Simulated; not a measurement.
# MgTlF3: what a guessed cell relaxes into, part 2 of 4

Where does this trial cell of MgTlF3 go when cell and atoms are let free?

DFT PBE+D3(BJ), scalar-relativistic, plane waves, PAW.

**3. Rough relaxation on the coarse mesh**

Changes to input.yaml since step 2:

```diff
@@ -25 +25,6 @@
   eigenvalues: true
+relax:
+  adjacent_minimum: "off"
+  f_tol: 0.04
+  max_steps: 70
+  cell: { stress_tol: 0.4 }
```

Command:

```sh
> dft run input.yaml --threads 1 --pin off --max-ram 2560MiB --backend cpu --events-out ev --progress --plain --runs-dir out
```

The program printed:

```text
Warning: RAYON_NUM_THREADS=1 ignored (pool sized by the plan → 1); use --threads N
Engine: dft, aarch64-unknown-linux-gnu
Pseudopotentials: kind: paw
Pseudopotential: Mg, paw, valence charge 10, recommended cutoff 420 eV (normal), Mg.paw
Pseudopotential: Tl, paw, valence charge 13, recommended cutoff 420 eV (normal), Tl.paw
Pseudopotential: F, paw, valence charge 7, recommended cutoff 420 eV (normal), F.paw
Functional definition: PBE
  parameter kappa = 0.804
  parameter beta = 0.06672455060314922
  exchange = pbe_x(kappa = kappa, mu = beta*pi^2/3)
  correlation = pbe_c(beta = beta)
Crystal: 5 atoms, lattice volume = 121.053 Å³
Basis set: ecut = 420 eV, 2383 PW (Γ), exchange–correlation on 54×54×128 points (8 copies of the dense FFT grid, shifted against one another)
Bands: 27, of which v1, the nominal top of the filled ones, is band 22 counted from 1 (21 counted from 0)
Symmetry: 6 space group operations
Space group: P3m1 (ITA 156), of the structure as read, at distance tolerance 4.9e-5 Å
k-points: 14 of 72 (time reversal used)
Non-local potential: Mg, projectors of the file, l = 0: 3, l = 1: 2, l = 2: 1
Non-local potential: Tl, projectors of the file, l = 0: 2, l = 1: 2, l = 2: 2, l = 3: 1
Non-local potential: F, projectors of the file, l = 0: 2, l = 1: 2, l = 2: 1
PAW form: soft (Blöchl's): semilocal exchange-correlation on the pseudo side does not see the compensation charge
PAW one-centre angular grid: Mg, 110 points (default); XC on 64 Gauss nodes
PAW one-centre angular grid: Tl, 590 points (default); XC on 64 Gauss nodes
PAW one-centre angular grid: F, 110 points (default); XC on 64 Gauss nodes
Initial density: superposition of atomic densities (neutral atoms: chi_scale 0, normalization atom), corrected by the library's trained network
Initial wavefunctions: pseudopotential atomic-orbital guess
Functional: x = pbe(κ = 0.804, μ = 0.2195149727645171), c = pbe(β = 0.06672455060314922)
SCF iter   1: F=—  HF=-15794.720805 eV  |F-HF|=—  |Δ(HF+E_count)|=         —  Δρ=4.55e-3  dr2=5.22e-2  ethr=1.77e-3  ⟨swp⟩=6.4  Hψ=1783  notcnv=0
preconditioner: auto → Resta (q_TF=auto, 2.305 Å⁻¹)  ε∞=3.9  [insulator: Δε(μ)=0.826 eV  Ē_g=11.578 eV  σ=0.100 eV  W_gap=1.00  n_scr=24 (ndim 8)  ℏωp=19.7 eV  f_vac=0.205  D(μ)=0.00/eV (n_scr^D=0)  ε∞_Penn≈3.9]
SCF iter   2: F=—  HF=-15794.716703 eV  |F-HF|=—  |Δ(HF+E_count)|=   4.10e-3  Δρ=5.15e-3  dr2=2.34e-2  ethr=1.19e-4  ⟨swp⟩=2.0  Hψ=631  notcnv=0  defer=8
SCF iter   3: F=—  HF=-15794.713739 eV  |F-HF|=—  |Δ(HF+E_count)|=   2.96e-3  Δρ=1.27e-3  dr2=5.10e-3  ethr=5.31e-5  ⟨swp⟩=2.0  Hψ=576  notcnv=0  defer=9
SCF iter   4: F=—  HF=-15794.713445 eV  |F-HF|=—  |Δ(HF+E_count)|=   2.95e-4  Δρ=8.98e-4  dr2=1.52e-3  ethr=1.16e-5  ⟨swp⟩=2.0  Hψ=434  notcnv=0  defer=9
SCF iter   5: F=—  HF=-15794.713296 eV  |F-HF|=—  |Δ(HF+E_count)|=   1.48e-4  Δρ=2.52e-4  dr2=1.38e-4  ethr=3.45e-6  ⟨swp⟩=2.0  Hψ=451  notcnv=0  defer=9
SCF iter   6: F=—  HF=-15794.713313 eV  |F-HF|=—  |Δ(HF+E_count)|=   1.70e-5  Δρ=2.00e-4  dr2=3.73e-5  ethr=3.14e-7  ⟨swp⟩=2.1  Hψ=681  notcnv=0  defer=9
SCF iter   7: F=—  HF=-15794.713322 eV  |F-HF|=—  |Δ(HF+E_count)|=   9.05e-6  Δρ=5.20e-5  dr2=3.67e-6  ethr=8.47e-8  ⟨swp⟩=2.1  Hψ=547  notcnv=0  defer=9
SCF iter   8: F=—  HF=-15794.713324 eV  |F-HF|=—  |Δ(HF+E_count)|=   1.53e-6  Δρ=1.73e-5  dr2=4.33e-7  ethr=8.33e-9  ⟨swp⟩=2.0  Hψ=505  notcnv=0  defer=9
SCF iter   9: F=-15794.713324 eV  HF=-15794.713324 eV  |F-HF|=3.11e-8  |Δ(HF+E_count)|=   4.71e-7  Δρ=3.85e-6  dr2=2.51e-8  ethr=2.27e-10  ⟨swp⟩=9.6  Hψ=1722  notcnv=0
WARN: dispersion: an atom stands within reach of a switch of its C6 between two reference coordination numbers of its element: through that C6 alone, e_disp changes by 0.025 eV or more while the distances to its neighbours run over a stretch of 0.05 Å that contains this geometry (sites counted from 0 in the run's list of atoms or, in a supercell that it derives, in that cell's: here a list of 5) — site 1 (Tl): coordination number 1.722 (about 1.43 to 2.01 with every neighbour 0.05 Å farther or nearer), switch near 1.428 between the references 1.930 (weight 0.91) and 0.927 (weight 0.09), e_disp changing by some 0.05 eV. This is how the published method behaves, and the energy and the forces stay consistent. Where you compare this geometry's total energy with another's, compare their components.e_disp too, and, where the geometries are yours to choose, keep both on one side of the switch, which a site's coordination number tells: a relaxation that ends in reach of it can search the other side under relax.adjacent_minimum: search, except where no move that the cell, the constraints and the symmetry allow carries the atom there
SCF 1 converged in 9 iterations: F = -15794.713324 eV  dr2 = 2.51e-8
relax step   1: F+E_penalty+E_count = -15794.71332427 eV  Δ(F+E_penalty+E_count) = +0.000e0 eV  max|allowed force component| = 2.496e0 eV/Å  Δτ_max = 0.0000 Å  P = -9.936 GPa  Ω = 121.053 Å³  (9 SCF iters, dr2 threshold 1.00e-7 eV, accepted)
Crystal: 5 atoms, lattice volume = 112.616 Å³
Basis set: ecut = 420 eV, 2237 PW (Γ), exchange–correlation on 54×54×128 points (8 copies of the dense FFT grid, shifted against one another)
Initial density: handed on by an earlier stage of this run
Initial wavefunctions: those handed on with the density
iter 1 solved again at ethr=1.99e-3 eV; its pass at ethr=3.10e-3 eV (dr2=8.75e-1 eV) is discarded
SCF iter   1: F=—  HF=-15796.798846 eV  |F-HF|=—  |Δ(HF+E_count)|=         —  Δρ=2.87e-2  dr2=8.96e-1  ethr=1.99e-3  ⟨swp⟩=1.0  Hψ=2004  notcnv=0
preconditioner: auto → Resta (q_TF=auto, 2.333 Å⁻¹)  ε∞=3.5  [insulator: Δε(μ)=2.332 eV  Ē_g=13.267 eV  σ=0.100 eV  W_gap=1.00  n_scr=24 (ndim 8)  ℏωp=21.0 eV  f_vac=0.189  D(μ)=0.00/eV (n_scr^D=0)  ε∞_Penn≈3.5]
SCF iter   2: F=—  HF=-15796.557766 eV  |F-HF|=—  |Δ(HF+E_count)|=   2.41e-1  Δρ=1.22e-2  dr2=1.26e-1  ethr=1.99e-3  ⟨swp⟩=2.1  Hψ=642  notcnv=0
SCF iter   3: F=—  HF=-15796.531191 eV  |F-HF|=—  |Δ(HF+E_count)|=   2.66e-2  Δρ=5.12e-3  dr2=2.52e-2  ethr=2.86e-4  ⟨swp⟩=2.1  Hψ=745  notcnv=0  defer=14
SCF iter   4: F=—  HF=-15796.528426 eV  |F-HF|=—  |Δ(HF+E_count)|=   2.76e-3  Δρ=2.95e-3  dr2=9.62e-3  ethr=5.72e-5  ⟨swp⟩=2.0  Hψ=637  notcnv=0  defer=14
SCF iter   5: F=—  HF=-15796.527250 eV  |F-HF|=—  |Δ(HF+E_count)|=   1.18e-3  Δρ=1.21e-3  dr2=1.70e-3  ethr=2.19e-5  ⟨swp⟩=2.0  Hψ=532  notcnv=0  defer=14
SCF iter   6: F=—  HF=-15796.526990 eV  |F-HF|=—  |Δ(HF+E_count)|=   2.60e-4  Δρ=3.67e-4  dr2=2.69e-4  ethr=3.87e-6  ⟨swp⟩=2.2  Hψ=542  notcnv=0  defer=14
SCF iter   7: F=—  HF=-15796.527018 eV  |F-HF|=—  |Δ(HF+E_count)|=   2.81e-5  Δρ=1.24e-4  dr2=2.68e-5  ethr=6.12e-7  ⟨swp⟩=2.0  Hψ=494  notcnv=0  defer=14
SCF iter   8: F=—  HF=-15796.527026 eV  |F-HF|=—  |Δ(HF+E_count)|=   7.86e-6  Δρ=1.32e-4  dr2=1.29e-5  ethr=6.09e-8  ⟨swp⟩=2.0  Hψ=614  notcnv=0  defer=14
SCF iter   9: F=-15796.527024 eV  HF=-15796.527024 eV  |F-HF|=3.04e-7  |Δ(HF+E_count)|=   2.12e-6  Δρ=1.90e-5  dr2=4.53e-7  ethr=1.14e-9  ⟨swp⟩=9.1  Hψ=1930  notcnv=0
WARN: dispersion: an atom stands within reach of a switch of its C6 between two reference coordination numbers of its element: through that C6 alone, e_disp changes by 0.025 eV or more while the distances to its neighbours run over a stretch of 0.05 Å that contains this geometry (sites counted from 0 in the run's list of atoms or, in a supercell that it derives, in that cell's: here a list of 5) — site 1 (Tl): coordination number 2.319 (about 1.92 to 2.72 with every neighbour 0.05 Å farther or nearer), switch near 2.436 between the references 1.930 (weight 0.72) and 2.942 (weight 0.28), e_disp changing by some 0.03 eV. This is how the published method behaves, and the energy and the forces stay consistent. Where you compare this geometry's total energy with another's, compare their components.e_disp too, and, where the geometries are yours to choose, keep both on one side of the switch, which a site's coordination number tells: a relaxation that ends in reach of it can search the other side under relax.adjacent_minimum: search, except where no move that the cell, the constraints and the symmetry allow carries the atom there
SCF 2 converged in 9 iterations: F = -15796.527024 eV  dr2 = 4.53e-7
relax step   2: F+E_penalty+E_count = -15796.52702416 eV  Δ(F+E_penalty+E_count) = -1.814e0 eV  max|allowed force component| = 1.542e0 eV/Å  Δτ_max = 0.1975 Å  P = -8.756 GPa  Ω = 112.616 Å³  energy of the carried Pulay correction = +1.692e-2 eV  (9 SCF iters, dr2 threshold 5.00e-7 eV, accepted)
Crystal: 5 atoms, lattice volume = 99.643 Å³
Basis set: ecut = 420 eV, 1925 PW (Γ), exchange–correlation on 54×54×128 points (8 copies of the dense FFT grid, shifted against one another)
iter 1 solved again at ethr=1.22e-3 eV; its pass at ethr=3.10e-3 eV (dr2=5.39e-1 eV) is discarded
SCF iter   1: F=—  HF=-15797.953786 eV  |F-HF|=—  |Δ(HF+E_count)|=         —  Δρ=2.39e-2  dr2=5.46e-1  ethr=1.22e-3  ⟨swp⟩=1.0  Hψ=1987  notcnv=0
preconditioner: auto → Resta (q_TF=auto, 2.381 Å⁻¹)  ε∞=3.5  [insulator: Δε(μ)=2.679 eV  Ē_g=14.174 eV  σ=0.100 eV  W_gap=1.00  n_scr=24 (ndim 8)  ℏωp=22.3 eV  f_vac=0.191  D(μ)=0.00/eV (n_scr^D=0)  ε∞_Penn≈3.5]
SCF iter   2: F=—  HF=-15797.790369 eV  |F-HF|=—  |Δ(HF+E_count)|=   1.63e-1  Δρ=1.13e-2  dr2=1.05e-1  ethr=1.22e-3  ⟨swp⟩=2.5  Hψ=643  notcnv=0
SCF iter   3: F=—  HF=-15797.760888 eV  |F-HF|=—  |Δ(HF+E_count)|=   2.95e-2  Δρ=5.32e-3  dr2=3.71e-2  ethr=2.39e-4  ⟨swp⟩=2.1  Hψ=771  notcnv=0  defer=14
SCF iter   4: F=—  HF=-15797.752698 eV  |F-HF|=—  |Δ(HF+E_count)|=   8.19e-3  Δρ=1.91e-3  dr2=5.59e-3  ethr=8.42e-5  ⟨swp⟩=2.0  Hψ=524  notcnv=0  defer=14
SCF iter   5: F=—  HF=-15797.751591 eV  |F-HF|=—  |Δ(HF+E_count)|=   1.11e-3  Δρ=1.24e-3  dr2=1.31e-3  ethr=1.27e-5  ⟨swp⟩=2.0  Hψ=606  notcnv=0  defer=14
SCF iter   6: F=—  HF=-15797.751381 eV  |F-HF|=—  |Δ(HF+E_count)|=   2.10e-4  Δρ=3.66e-4  dr2=1.75e-4  ethr=2.99e-6  ⟨swp⟩=2.0  Hψ=704  notcnv=0  defer=14
SCF iter   7: F=—  HF=-15797.751443 eV  |F-HF|=—  |Δ(HF+E_count)|=   6.21e-5  Δρ=1.64e-4  dr2=2.38e-5  ethr=3.99e-7  ⟨swp⟩=2.0  Hψ=540  notcnv=0  defer=14
SCF iter   8: F=—  HF=-15797.751449 eV  |F-HF|=—  |Δ(HF+E_count)|=   5.80e-6  Δρ=1.04e-4  dr2=7.20e-6  ethr=5.40e-8  ⟨swp⟩=2.1  Hψ=611  notcnv=0  defer=14
SCF iter   9: F=-15797.751450 eV  HF=-15797.751449 eV  |F-HF|=3.68e-7  |Δ(HF+E_count)|=   2.18e-7  Δρ=1.63e-5  dr2=2.89e-7  ethr=1.14e-9  ⟨swp⟩=8.9  Hψ=1982  notcnv=0
SCF 3 converged in 9 iterations: F = -15797.751450 eV  dr2 = 2.89e-7
relax step   3: F+E_penalty+E_count = -15797.75144965 eV  Δ(F+E_penalty+E_count) = -1.224e0 eV  max|allowed force component| = 6.212e-1 eV/Å  Δτ_max = 0.1723 Å  P = -5.767 GPa  Ω = 99.643 Å³  energy of the carried Pulay correction = +4.547e-2 eV  (9 SCF iters, dr2 threshold 5.00e-7 eV, accepted)
[... from here on, the SCF cycles and remarks between the steps are left out ...]
relax step   4: F+E_penalty+E_count = -15798.13766257 eV  Δ(F+E_penalty+E_count) = -3.862e-1 eV  max|allowed force component| = 7.063e-1 eV/Å  Δτ_max = 0.1062 Å  P = -0.402 GPa  Ω = 88.690 Å³  energy of the carried Pulay correction = +7.235e-2 eV  (9 SCF iters, dr2 threshold 5.00e-7 eV, accepted)
relax step   5: F+E_penalty+E_count = -15798.30827605 eV  Δ(F+E_penalty+E_count) = -1.706e-1 eV  max|allowed force component| = 3.817e-1 eV/Å  Δτ_max = 0.1942 Å  P = -0.751 GPa  Ω = 84.932 Å³  energy of the carried Pulay correction = +8.223e-2 eV  (8 SCF iters, dr2 threshold 5.00e-7 eV, accepted)
relax step   6: F+E_penalty+E_count = -15798.40780013 eV  Δ(F+E_penalty+E_count) = -9.952e-2 eV  max|allowed force component| = 2.133e-1 eV/Å  Δτ_max = 0.1945 Å  P = -0.120 GPa  Ω = 80.844 Å³  energy of the carried Pulay correction = +9.339e-2 eV  (9 SCF iters, dr2 threshold 5.00e-7 eV, accepted)
relax step   7: F+E_penalty+E_count = -15798.44362925 eV  Δ(F+E_penalty+E_count) = -3.583e-2 eV  max|allowed force component| = 2.367e-1 eV/Å  Δτ_max = 0.1941 Å  P = -0.155 GPa  Ω = 80.050 Å³  energy of the carried Pulay correction = +9.561e-2 eV  (8 SCF iters, dr2 threshold 5.00e-7 eV, accepted)
relax step   8: F+E_penalty+E_count = -15798.46915343 eV  Δ(F+E_penalty+E_count) = -2.552e-2 eV  max|allowed force component| = 2.605e-1 eV/Å  Δτ_max = 0.0845 Å  P = +0.055 GPa  Ω = 78.418 Å³  energy of the carried Pulay correction = +1.002e-1 eV  (7 SCF iters, dr2 threshold 5.00e-7 eV, accepted)
relax step   9: F+E_penalty+E_count = -15798.52029432 eV  Δ(F+E_penalty+E_count) = -5.114e-2 eV  max|allowed force component| = 2.196e-1 eV/Å  Δτ_max = 0.0711 Å  P = +0.234 GPa  Ω = 76.673 Å³  energy of the carried Pulay correction = +1.052e-1 eV  (7 SCF iters, dr2 threshold 5.00e-7 eV, accepted)
relax step  10: F+E_penalty+E_count = -15798.56912232 eV  Δ(F+E_penalty+E_count) = -4.883e-2 eV  max|allowed force component| = 1.779e-1 eV/Å  Δτ_max = 0.0820 Å  P = +0.744 GPa  Ω = 74.484 Å³  energy of the carried Pulay correction = +1.117e-1 eV  (7 SCF iters, dr2 threshold 5.00e-7 eV, accepted)
relax step  11: F+E_penalty+E_count = -15798.56073754 eV  Δ(F+E_penalty+E_count) = +8.385e-3 eV  max|allowed force component| = 4.972e-1 eV/Å  Δτ_max = 0.1945 Å  P = -0.797 GPa  Ω = 75.650 Å³  energy of the carried Pulay correction = +1.082e-1 eV  (8 SCF iters, dr2 threshold 5.00e-7 eV, rejected (line search))
relax step  12: F+E_penalty+E_count = -15798.58587096 eV  Δ(F+E_penalty+E_count) = -1.675e-2 eV  max|allowed force component| = 2.008e-1 eV/Å  Δτ_max = 0.0934 Å  P = -0.096 GPa  Ω = 75.284 Å³  energy of the carried Pulay correction = +1.093e-1 eV  (10 SCF iters, accepted)
relax step  13: F+E_penalty+E_count = -15798.58733951 eV  Δ(F+E_penalty+E_count) = -1.469e-3 eV  max|allowed force component| = 2.301e-1 eV/Å  Δτ_max = 0.0990 Å  P = -0.364 GPa  Ω = 74.482 Å³  energy of the carried Pulay correction = +1.117e-1 eV  (7 SCF iters, dr2 threshold 5.00e-7 eV, rejected (line search))
relax step  14: F+E_penalty+E_count = -15798.59452263 eV  Δ(F+E_penalty+E_count) = -8.652e-3 eV  max|allowed force component| = 5.102e-2 eV/Å  Δτ_max = 0.0423 Å  P = +0.215 GPa  Ω = 74.431 Å³  energy of the carried Pulay correction = +1.118e-1 eV  (9 SCF iters, accepted)
relax step  15: F+E_penalty+E_count = -15798.59453266 eV  Δ(F+E_penalty+E_count) = -1.002e-5 eV  max|allowed force component| = 3.225e-2 eV/Å  Δτ_max = 0.0151 Å  P = +0.037 GPa  Ω = 74.484 Å³  energy of the carried Pulay correction = +1.117e-1 eV  (6 SCF iters, dr2 threshold 1.63e-7 eV, accepted)
relax step  16: F+E_penalty+E_count = -15798.57825161 eV  Δ(F+E_penalty+E_count) = +1.628e-2 eV  max|allowed force component| = 3.387e-2 eV/Å  Δτ_max = 0.0000 Å  P = -0.420 GPa  Ω = 74.484 Å³  stress off target by 4.80e-1 GPa  SCF on the basis re-selected at this cell (its energy is not comparable with the rows above)  (6 SCF iters)
relax step  17: F+E_penalty+E_count = -15798.58055239 eV  Δ(F+E_penalty+E_count) = -2.301e-3 eV  max|allowed force component| = 8.649e-3 eV/Å  Δτ_max = 0.0079 Å  P = +0.062 GPa  Ω = 73.949 Å³  energy of the carried Pulay correction = +1.598e-3 eV  (6 SCF iters, dr2 threshold 5.00e-7 eV, accepted)
iter 1 solved again at ethr=1.16e-8 eV; its pass at ethr=3.10e-3 eV (dr2=5.09e-6 eV) is discarded
SCF iter   1: F=—  HF=-15798.578814 eV  |F-HF|=—  |Δ(HF+E_count)|=         —  Δρ=9.32e-5  dr2=1.13e-6  ethr=1.16e-8  ⟨swp⟩=3.2  Hψ=2891  notcnv=0
preconditioner: auto → Resta (q_TF=auto, 2.502 Å⁻¹)  ε∞=3.8  [insulator: Δε(μ)=2.526 eV  Ē_g=15.363 eV  σ=0.100 eV  W_gap=1.00  n_scr=22 (ndim 8)  ℏωp=25.9 eV  f_vac=0.065  D(μ)=0.00/eV (n_scr^D=0)  ε∞_Penn≈3.8]
SCF iter   2: F=—  HF=-15798.578655 eV  |F-HF|=—  |Δ(HF+E_count)|=   1.60e-4  Δρ=3.84e-5  dr2=3.03e-7  ethr=2.57e-9  ⟨swp⟩=2.0  Hψ=686  notcnv=0
SCF iter   3: F=—  HF=-15798.578655 eV  |F-HF|=—  |Δ(HF+E_count)|=   1.69e-7  Δρ=1.90e-5  dr2=5.52e-8  ethr=6.88e-10  ⟨swp⟩=2.3  Hψ=621  notcnv=0
SCF iter   4: F=—  HF=-15798.578655 eV  |F-HF|=—  |Δ(HF+E_count)|=   7.36e-8  Δρ=4.14e-6  dr2=8.59e-9  ethr=1.25e-10  ⟨swp⟩=2.0  Hψ=625  notcnv=0
SCF iter   5: F=-15798.578655 eV  HF=-15798.578655 eV  |F-HF|=1.73e-9  |Δ(HF+E_count)|=  6.15e-10  Δρ=1.18e-6  dr2=1.42e-9  ethr=7.27e-12  ⟨swp⟩=4.1  Hψ=1333  notcnv=0
SCF 18 converged in 5 iterations: F = -15798.578655 eV  dr2 = 1.42e-9
relax step  18: F+E_penalty+E_count = -15798.57865484 eV  Δ(F+E_penalty+E_count) = +1.898e-3 eV  max|allowed force component| = 8.518e-3 eV/Å  Δτ_max = 0.0000 Å  P = +0.021 GPa  Ω = 73.949 Å³  stress off target by 4.55e-2 GPa  SCF on the basis re-selected at this cell (its energy is not comparable with the rows above)  (5 SCF iters)
basis re-selected at this cell: Δ(F+E_penalty+E_count) = +1.898e-3 eV, ΔP = -0.041 GPa vs the last step (what re-selecting the basis moved, of the pressure what is left beyond the Pulay correction that the steps carried, after the strain that the cell walked since its last selection, with what the two solves' SCF thresholds leave and, on support functions, any second-order correction that the steps lacked; it is no measure of the basis error at this ecutwfc). This SCF's stress stands 4.55e-2 GPa from its target on what of the cell is left free (relax.cell.stress_tol is 4.00e-1 GPa) and its largest allowed force component is 8.52e-3 eV/Å (relax.f_tol is 4.00e-2 eV/Å): within both
SCF converged after 5 iterations
Free energy (F): -15798.578655 eV
Harris-Foulkes:  -15798.578655 eV  (|F-HF|=1.73e-9)
Internal energy: -15798.578655 eV  (E = F + TS)
E sigma→0 (E₀):  -15798.578655 eV
Fermi energy:    6.367450 eV
--- Per-component energies (eV) ---
  E_band       = -437.249675
  E_kinetic    = 1031.296976
  E_local      = -4328.930602  (includes V_loc(G=0)·N_el)
  E_nonlocal   = 633.203269
  E_hartree    = 1606.728890
  E_xc         = -501.421333
  E_vxc        = -488.969873  (∫ρ·V_xc dr)
  E_paw        = -11057.024042  (= ΣΔE_a)
  E_vpaw       = -497.313655  (= ΣTr[D̂ρ^β])
  E_aug_tail   = 0.006303  (compensation charges beyond the density's cutoff)
  E_ewald      = -3181.645626
  E_disp       = -0.792490  (pairwise vdW)
  E_smearing   = -0.000000  (= −TS)
  E_closure    = 0.000000  (closes the sum)
  Σ components = -15798.578655   (vs F -15798.578655, Δ=0.00e0)
--- Forces (eV/Å), atoms counted from 1 ---
  atom   1  Mg     0.00000000    -0.00000000    -0.00558664
  atom   2  Tl     0.00000000    -0.00000000     0.00178937
  atom   3  F      0.00000000     0.00000000    -0.00853772
  atom   4  F      0.00000000    -0.00000000     0.00788272
  atom   5  F     -0.00000000     0.00000000     0.00435222
  max |Σ_I F_I| component: 1.00e-4 eV/Å
--- Stress (GPa, compression-positive) ---
        0.008873      -0.000000       0.000000
       -0.000000       0.008873      -0.000000
        0.000000      -0.000000       0.045532
  P = ⅓ Tr σ = 0.0211 GPa (0.211 kbar)
--- Band table (eV; the first three rows and the last of 14) ---
  k-point 0: bands = ["-68.1082", "-34.8886", "-34.8473", "-34.8473", "-16.7853", "-16.0282", "-15.5276", "-4.4022", "-4.3938", "-4.3938", "-3.9898", "-3.9898", "-0.7983", "1.6875", "1.7447", "1.7447", "2.9821", "2.9822", "2.9822", "3.1768", "3.1768", "3.3097", "9.5927", "11.5073", "15.9150", "16.7430", "16.7430"]
  k-point 1: bands = ["-68.1082", "-34.8886", "-34.8473", "-34.8473", "-16.7804", "-16.0409", "-15.5198", "-4.4042", "-4.3938", "-4.3938", "-3.9900", "-3.9900", "-0.7764", "1.7551", "1.7551", "1.9625", "2.0688", "2.9194", "2.9194", "3.2290", "3.2290", "4.1836", "8.6198", "13.1940", "14.3139", "16.6704", "16.6704"]
  k-point 2: bands = ["-68.1081", "-34.8881", "-34.8516", "-34.8481", "-16.7087", "-16.0154", "-15.5511", "-4.4454", "-4.2836", "-4.2688", "-4.0456", "-4.0110", "-0.5739", "1.4839", "1.6493", "1.7060", "2.4702", "2.5693", "2.9501", "3.1906", "3.4749", "3.9300", "10.1333", "12.0057", "13.6408", "15.8066", "16.0442"]
  k-point 13: bands = ["-68.1074", "-34.8865", "-34.8616", "-34.8559", "-16.3761", "-16.0230", "-15.6416", "-4.2205", "-4.2197", "-4.2011", "-4.1063", "-3.9849", "0.5663", "0.7899", "0.8118", "2.0750", "2.2270", "2.5548", "2.9189", "3.1694", "3.2443", "5.1050", "9.0786", "9.4333", "12.9213", "14.6062", "15.2624"]
--- Relaxed structure (16 steps of the walk, 14 accepted, 2 SCFs on fresh bases) ---
  F+E_penalty+E_count = -15798.57865484 eV   max|allowed force component| = 8.518e-3 eV/Å   (the final SCF, on the basis selected at the relaxed cell)
  cell:  # Å, volume = 73.9492 Å³
    - [3.4628227914791436, -5.0771448611454446e-33, -9.704393340578532e-17]
    - [-1.7314113957395718, 2.998892506224682, 4.8521966702892664e-17]
    - [-2.265357703589842e-16, 1.2207456235934365e-32, 7.121018065676778]
  atoms:
    - { symbol: Mg, position: [-2.853855202520094e-17, 3.700743422310346e-17, 0.6491219825892871] }
    - { symbol: Tl, position: [0.6666666666666667, 0.3333333333333335, 0.15996800598883407] }
    - { symbol: F, position: [-5.2515815168420684e-17, 3.700743422310361e-17, -0.05977245898978937] }
    - { symbol: F, position: [0.3333333333333335, 0.666666666666667, 0.481487358173406] }
    - { symbol: F, position: [0.6666666666666667, 0.3333333333333335, 0.7012396022382625] }
```

Run time: 2.6 min. Hardware: 1 thread of Arm Neoverse N1, shared host; peak memory 0.39 GiB.

The steps of the relaxation:

```csv
step,E - E(step 1) (eV/cell),largest force component (eV/Å),pressure (GPa),volume (Å³)
1,0.0000,2.4960,-9.94,121.05
2,-1.8137,1.5421,-8.76,112.62
3,-3.0381,0.6212,-5.77,99.64
4,-3.4243,0.7063,-0.40,88.69
5,-3.5950,0.3817,-0.75,84.93
6,-3.6945,0.2133,-0.12,80.84
7,-3.7303,0.2367,-0.15,80.05
8,-3.7558,0.2605,0.05,78.42
9,-3.8070,0.2196,0.23,76.67
10,-3.8558,0.1779,0.74,74.48
11,-3.8474,0.4972,-0.80,75.65
12,-3.8725,0.2008,-0.10,75.28
13,-3.8740,0.2301,-0.36,74.48
14,-3.8812,0.0510,0.21,74.43
15,-3.8812,0.0323,0.04,74.48
16,-3.8649,0.0339,-0.42,74.48
17,-3.8672,0.0086,0.06,73.95
18,-3.8653,0.0085,0.02,73.95
```

Step 1 is the start. Steps 16, 18 each repeat the geometry before them on a plane-wave basis chosen anew, so the energy can jump there without any move. Steps 11, 13 were tried and not accepted. The walk judges its steps with a correction for the finite basis (Pulay term) that this column leaves out, so accepted steps can climb here and lower ones be refused.

|  | before | after | change |
| --- | --- | --- | --- |
| a (Å) | 3.912 | 3.463 | -11.5 % |
| b (Å) | 3.912 | 3.463 | -11.5 % |
| c (Å) | 9.133 | 7.121 | -22.0 % |
| volume (Å³/atom) | 24.21 | 14.79 | -38.9 % |
| shortest distance (Å) | 2.538 | 2.033 | -19.9 % |
| space group (0.01 Å) | P3m1 | P3m1 | same |

Forces and stress were held to the start's 6 operations: a distortion of lower symmetry was not tested.

(Part 2 of 4 ends here.)
